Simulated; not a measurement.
# Al2W: the cost of one run

Method: DFT PBE, scalar-relativistic, plane waves, PAW.

## 1. The structure to begin with

Symmetry: P6/mmm, No. 191, hexagonal system. The conventional cell has a = 3.075 Å, b = 3.075 Å, c = 5.704 Å, α = 90.00°, β = 90.00°, γ = 120.00°. Al (site symmetry 6mm) is surrounded by 1 Al at 1.54 Å. W (site symmetry 6/mmm) has 2 Al at 2.08 Å as nearest neighbours.

Coordinates:

```cif
data_structure
_symmetry_space_group_name_H-M 'P6/mmm'
_symmetry_Int_Tables_number 191
_cell_length_a 3.0746
_cell_length_b 3.0746
_cell_length_c 5.7036
_cell_angle_alpha 90.000
_cell_angle_beta 90.000
_cell_angle_gamma 120.000
_cell_volume 46.70
loop_
_atom_site_label
_atom_site_type_symbol
_atom_site_symmetry_multiplicity
_atom_site_Wyckoff_symbol
_atom_site_fract_x
_atom_site_fract_y
_atom_site_fract_z
_atom_site_occupancy
Al1 Al 2 e 0.00000 0.00000 0.63543 1
W1 W 1 a 0.00000 0.00000 0.00000 1
```

A structure generator made this guess: random cell by space group and Wyckoff sites (P6/mmm, No. 191). Its size is a rough estimate.

## 2. Probe: one point on a coarse mesh

Input file input.yaml:

```yaml
crystal:
  lattice:
    - [3.07464603, 0.0, 0.0]
    - [-1.53732302, 2.66272157, 0.0]
    - [0.0, 0.0, 5.70363752]
  atoms:
    - { symbol: Al, position: [0.0, 0.0, 0.63542717] }
    - { symbol: Al, position: [0.0, 0.0, 0.36457283] }
    - { symbol: W, position: [0.0, 0.0, 0.0] }
basis:
  ecutwfc: 420
kpoints:
  mp_grid: { grid: [6, 6, 4] }
hamiltonian:
  xc: pbe
scf:
  occupations: { method: gaussian, width: 0.1 }
  lower_state_search: "off"
output:
  forces: true
  stress: true
  eigenvalues: true
```

Command:

```console
> dft run input.yaml --threads 1 --pin off --max-ram 2048MiB --backend cpu --events-out ev --progress --plain --runs-dir out
```

**Question.** How long does this run take on 1 thread of Arm Neoverse N1, shared host, and how much memory does it need?

About 2.1 s, with a peak of 0.35 GiB.
